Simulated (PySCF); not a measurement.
# CH₇GeN: runs on many settings, part 2 of 2

PySCF 2.14.0. Atoms count from 0. The steps go on from the part before.

**5. NMR shieldings: X3LYP/pcSseg-2**

What the job is given:

```
{"job": {"kind": "nmr", "xc": "X3LYP", "basis": "pcSseg-2", "pop": false}, "charge": 0, "multiplicity": 1}
N     -1.365504     0.600250     0.512511
C     -0.534868    -0.513042     0.076301
Ge     1.351494    -0.031367     0.423516
H     -2.351531     0.372683     0.428069
H     -1.189844     1.410876    -0.073374
H     -0.691103    -0.797523    -0.975898
H     -0.793248    -1.386078     0.680202
H      2.298939    -1.121655     0.031326
H      1.730078     1.186197    -0.360107
H      1.554469     0.284311     1.863690
```

Method: GIAO X3LYP/pcSseg-2 NMR shielding, non-relativistic, gas phase.

What it wrote:

```text
coarse grid: 35024 points
cycle   1  E = -2173.9603676549  dE = -6.137e-01  |g| = 1.105e+00  |ddm| = 2.026e+00
cycle   2  E = -2173.8906428965  dE =  6.972e-02  |g| = 1.320e+00  |ddm| = 8.032e-01
cycle   3  E = -2174.0329677773  dE = -1.423e-01  |g| = 1.263e-01  |ddm| = 5.402e-01
cycle   4  E = -2174.0351532205  dE = -2.185e-03  |g| = 5.126e-02  |ddm| = 9.256e-02
cycle   5  E = -2174.0356564868  dE = -5.033e-04  |g| = 7.065e-03  |ddm| = 3.133e-02
cycle   6  E = -2174.0356645650  dE = -8.078e-06  |g| = 1.099e-03  |ddm| = 5.974e-03
final grid: 72848 points
cycle   7  E = -2174.0356589138  dE =  2.371e-08  |g| = 1.296e-03  |ddm| = 2.763e-03
cycle   8  E = -2174.0356586576  dE =  2.562e-07  |g| = 1.855e-03  |ddm| = 1.914e-03
cycle   9  E = -2174.0356592760  dE = -6.184e-07  |g| = 1.406e-04  |ddm| = 9.555e-04
cycle  10  E = -2174.0356592798  dE = -3.842e-09  |g| = 6.777e-06  |ddm| = 1.286e-04
cycle  11  E = -2174.0356592798  dE = -7.276e-12  |g| = 3.339e-06  |ddm| = 6.857e-06
converged SCF energy = -2174.0356592798

GIAO shielding tensors (ppm)
atom      isotropic    diamagn.    paramagn.     s11        s22        s33       span
  0 N      229.150     308.797     -79.647    193.078    236.282    258.091     65.013
  1 C      147.311     236.149     -88.839    122.496    137.946    181.491     58.995
  2 Ge    1538.187    2754.203   -1216.016   1457.741   1493.991   1662.828    205.087
  3 H       30.597      30.429       0.168     22.637     27.910     41.245     18.608
  4 H       31.154      31.534      -0.380     23.754     30.754     38.954     15.199
  5 H       28.487      29.771      -1.285     22.573     28.065     34.822     12.249
  6 H       28.883      29.411      -0.528     24.639     28.477     33.532      8.893
  7 H       28.234      29.140      -0.906     21.878     22.617     40.208     18.331
  8 H       28.483      29.600      -1.117     22.326     23.573     39.549     17.223
  9 H       28.369      29.173      -0.804     22.271     23.082     39.753     17.482
```

It took 20 s on 1 thread of Arm Neoverse V1, shared host; peak memory 0.9 GiB.

In short: σ C1 147.3, N0 229.2, Ge2 1538, H7 28.36, H5 28.68 ppm (means over like atoms).

**6. Spin-spin couplings: wB97X-D/aug-pcSseg-1**

The job, as its differences from that of step 5:

```diff
@@ -1,2 +1,2 @@
-{"job": {"kind": "nmr", "xc": "X3LYP", "basis": "pcSseg-2", "pop": false}, "charge": 0, "multiplicity": 1}
+{"job": {"kind": "j", "xc": "wB97X-D", "basis": "aug-pcSseg-1", "scf": {"guess": "vsap", "damp": 0.2}}, "charge": 0, "multiplicity": 1}
 N     -1.365504     0.600250     0.512511
```

Method: wB97X-D/aug-pcSseg-1 indirect spin-spin coupling, non-relativistic, gas phase.

What it wrote:

```text
damping 0.20 in the first 6 cycles
final grid: 72848 points
cycle   1  E = -2171.1499226669  dE =  1.736e+00  |g| = 2.562e+00  |ddm| = 3.063e+02
cycle   2  E = -2170.4494802099  dE =  7.004e-01  |g| = 3.829e+00  |ddm| = 3.063e+02
cycle   3  E = -2165.0397256951  dE =  5.410e+00  |g| = 3.891e+00  |ddm| = 1.005e+02
cycle   4  E = -2154.9198812414  dE =  1.012e+01  |g| = 6.894e+00  |ddm| = 1.001e+02
cycle   5  E = -2133.0554939582  dE =  2.186e+01  |g| = 6.574e+00  |ddm| = 3.069e+01
cycle   6  E = -1865.5265648776  dE =  2.675e+02  |g| = 2.163e+01  |ddm| = 5.264e+01
cycle   7  E = -1937.7826882778  dE = -7.226e+01  |g| = 2.826e+01  |ddm| = 1.136e+02
cycle   8  E = -2091.9284875082  dE = -1.541e+02  |g| = 1.803e+01  |ddm| = 3.862e+01
cycle   9  E = -2156.2861193422  dE = -6.436e+01  |g| = 7.582e+00  |ddm| = 8.415e+01
cycle  10  E = -2153.8871643165  dE =  2.399e+00  |g| = 7.569e+00  |ddm| = 3.411e+01
cycle  11  E = -2172.7668353250  dE = -1.888e+01  |g| = 4.075e+00  |ddm| = 1.059e+01
cycle  12  E = -2172.7871421913  dE = -2.031e-02  |g| = 2.144e+00  |ddm| = 3.454e+00
cycle  13  E = -2173.7313526580  dE = -9.442e-01  |g| = 7.111e-01  |ddm| = 1.636e+00
cycle  14  E = -2173.8655955307  dE = -1.342e-01  |g| = 9.808e-02  |ddm| = 1.162e+00
cycle  15  E = -2173.8683573830  dE = -2.762e-03  |g| = 3.385e-02  |ddm| = 2.703e-01
cycle  16  E = -2173.8686094098  dE = -2.520e-04  |g| = 9.655e-03  |ddm| = 4.885e-02
cycle  17  E = -2173.8686337605  dE = -2.435e-05  |g| = 2.250e-03  |ddm| = 1.649e-02
cycle  18  E = -2173.8686354983  dE = -1.738e-06  |g| = 4.672e-04  |ddm| = 6.703e-03
cycle  19  E = -2173.8686356129  dE = -1.147e-07  |g| = 8.172e-05  |ddm| = 2.253e-03
cycle  20  E = -2173.8686356201  dE = -7.114e-09  |g| = 2.170e-05  |ddm| = 5.310e-04
cycle  21  E = -2173.8686356205  dE = -4.097e-10  |g| = 5.556e-06  |ddm| = 1.046e-04
converged SCF energy = -2173.8686356205

Indirect spin-spin couplings (Hz)
  i      j    bonds     total        FC       PSO       DSO        SD
  0 N    1 C    1     -8.960    -7.874    -0.293    -0.098    -0.695
  0 N    3 H    1    -64.466   -61.126    -2.744    -0.275    -0.321
  0 N    4 H    1    -66.582   -63.140    -2.809    -0.309    -0.323
  0 N    5 H    2      0.134     0.268    -0.255     0.095     0.026
  0 N    6 H    2     -1.065    -0.779    -0.313     0.038    -0.011
  0 N    7 H    3     -5.719    -5.972    -0.097     0.350    -0.000
  0 N    8 H    3     -0.338    -0.336    -0.067     0.049     0.016
  0 N    9 H    3     -0.327    -0.354    -0.011     0.028     0.011
  1 C    3 H    2     -2.771    -3.024     0.535    -0.282         -
  1 C    4 H    2     -0.811    -1.114     0.482    -0.179         -
  1 C    5 H    1    139.010   136.926     0.914     1.170         -
  1 C    6 H    1    141.974   139.881     0.909     1.184         -
  1 C    7 H    2      7.510     8.083     0.095    -0.668         -
  1 C    8 H    2      3.307     3.828     0.105    -0.626         -
  1 C    9 H    2      2.938     3.465     0.116    -0.643         -
  3 H    4 H    2     -7.925    -8.677     4.947    -4.196         -
  3 H    5 H    3      1.591     1.433     0.903    -0.745         -
  3 H    6 H    3      3.081     2.767     0.682    -0.367         -
  3 H    7 H    4      2.760     4.008     1.355    -2.604         -
  3 H    8 H    4     -0.809    -0.361     1.395    -1.842         -
  3 H    9 H    4     -0.672    -0.296     1.281    -1.658         -
  4 H    5 H    3      2.220     1.895     0.757    -0.432         -
  4 H    6 H    3     12.279    12.303     3.395    -3.420         -
  4 H    7 H    4     -2.306    -0.134     1.106    -3.278         -
  4 H    8 H    4      0.748     0.048    -0.835     1.535         -
  4 H    9 H    4     -0.664    -0.075     0.534    -1.123         -
  5 H    6 H    2    -10.571   -11.320     2.202    -1.453         -
  5 H    7 H    3     -1.029    -0.432     0.345    -0.942         -
  5 H    8 H    3     -0.376     0.289     0.431    -1.095         -
  5 H    9 H    3      4.386     6.821     1.666    -4.102         -
  6 H    7 H    3     -0.680     0.038     0.385    -1.103         -
  6 H    8 H    3      4.415     6.920     1.667    -4.173         -
  6 H    9 H    3      0.252     0.839     0.330    -0.917         -
  7 H    8 H    2      1.370     4.608     1.242    -4.480         -
  7 H    9 H    2      3.221     6.740     1.331    -4.851         -
  8 H    9 H    2      2.617     5.924     1.243    -4.550         -
```

It took 24 s on 1 thread of Arm Neoverse V1, shared host; peak memory 0.79 GiB.

The basis is not made for couplings: without tight functions at the nuclei these values are rough.

In short: J(C1,H5) 140.5 Hz, J(N0,H3) -65.5 Hz, J(H5,H6) -10.6 Hz (means over like pairs).

**7. Comparing the runs: NMR shifts**

Isotropic shieldings (ppm), means over like atoms, with basis size and wall time:

| run | C1 | H7 | H5 | H3 | N0 | Ge2 | functions | time |
| --- | --- | --- | --- | --- | --- | --- | --- | --- |
| PBE0/pcSseg-1 | 155.1 | 28.24 | 28.73 | 31.15 | 239.6 | 1567 | 110 | 7.4 s |
| X3LYP/pcSseg-2 | 147.3 | 28.36 | 28.68 | 30.88 | 229.2 | 1538 | 233 | 20 s |

**8. Comparing the runs: spin-spin couplings**

Couplings (Hz), each a mean over the pairs like the one named, with basis size and wall time:

| run | C1–H5 | N0–H3 | H5–H6 | H3–H4 | N0–C1 | H3–H5 | C1–H7 | functions | time |
| --- | --- | --- | --- | --- | --- | --- | --- | --- | --- |
| revPBE/Sadlej pVTZ in dimethylsulfoxide | 117.9 | -53.5 | -11.8 | -11.2 | 1.9 | 5.0 | 4.2 | 175 | 20 s |
| wB97X-D/aug-pcSseg-1 | 140.5 | -65.5 | -10.6 | -7.9 | -9.0 | 4.8 | 4.6 | 165 | 24 s |

**9. Results**

The summary covers parts 1 to 2.

| quantity | value |
| --- | --- |
| 13C shifts against TMS (PBE0/pcSseg-1) | 31.8 ppm |
| 1H shifts against TMS (PBE0/pcSseg-1, means over atoms taken as alike) | 3.47, 2.99, 0.57 ppm |
| 15N shifts against NH3 (PBE0/pcSseg-1) | 28.1 ppm |
| 73Ge shifts against GeMe4 (PBE0/pcSseg-1) | -236 ppm |
| lowest singlet (PBE0/def2-SVPD) | 6.00 eV (207 nm), f = 0.004 |
| brightest single state of those computed | state 3, 6.99 eV, f = 0.069 |
| lowest triplet | 5.74 eV |
| largest coupling of the table (revPBE/Sadlej pVTZ) | 1J(C,H) C1–H5, 117.9 Hz (mean over like pairs) |
| range of the shielding of Ge2 | 1538 to 1567 ppm |
| range of J(C1,H5), mean over like pairs | 117.9 to 140.5 Hz |

**Reading.** Single values in the summary come from the first sound run of each kind (PBE0/pcSseg-1; PBE0/def2-SVPD; revPBE/Sadlej pVTZ), which need not be the best level. At PBE0/pcSseg-1: The largest span, 205 ppm, is at Ge2, where the paramagnetic term is -1188 ppm. The lowest singlet, at 6.00 eV, is HOMO→LUMO 0.89 and is weak; of the 6 states computed, the strongest absorption comes from state 3 at 6.99 eV. The lowest triplet lies 0.27 eV below the lowest singlet (triplets in Tamm-Dancoff, singlets in full TDDFT). At PBE0/def2-SVPD, states above −ε(HOMO) (6.92 eV) lie where TDDFT describes them poorly and they hang on the basis; the brightest is among them. In the run at revPBE/Sadlej pVTZ, the largest coupling of the table is C1–H5 (mean over like pairs), 117.9 Hz, of which the Fermi-contact term gives 116.6 Hz. Across the 2 runs the shielding of Ge2 moves most, between 1538 (X3LYP/pcSseg-2) and 1567 ppm (PBE0/pcSseg-1). The coupling C1–H5, as a mean over pairs of its kind, runs from 117.9 Hz (revPBE/Sadlej pVTZ in dimethylsulfoxide) to 140.5 Hz (wB97X-D/aug-pcSseg-1). Spin-orbit coupling is left out, which matters for shieldings and couplings at and beside the heavy atoms. Couplings from bases without tight functions are rough.
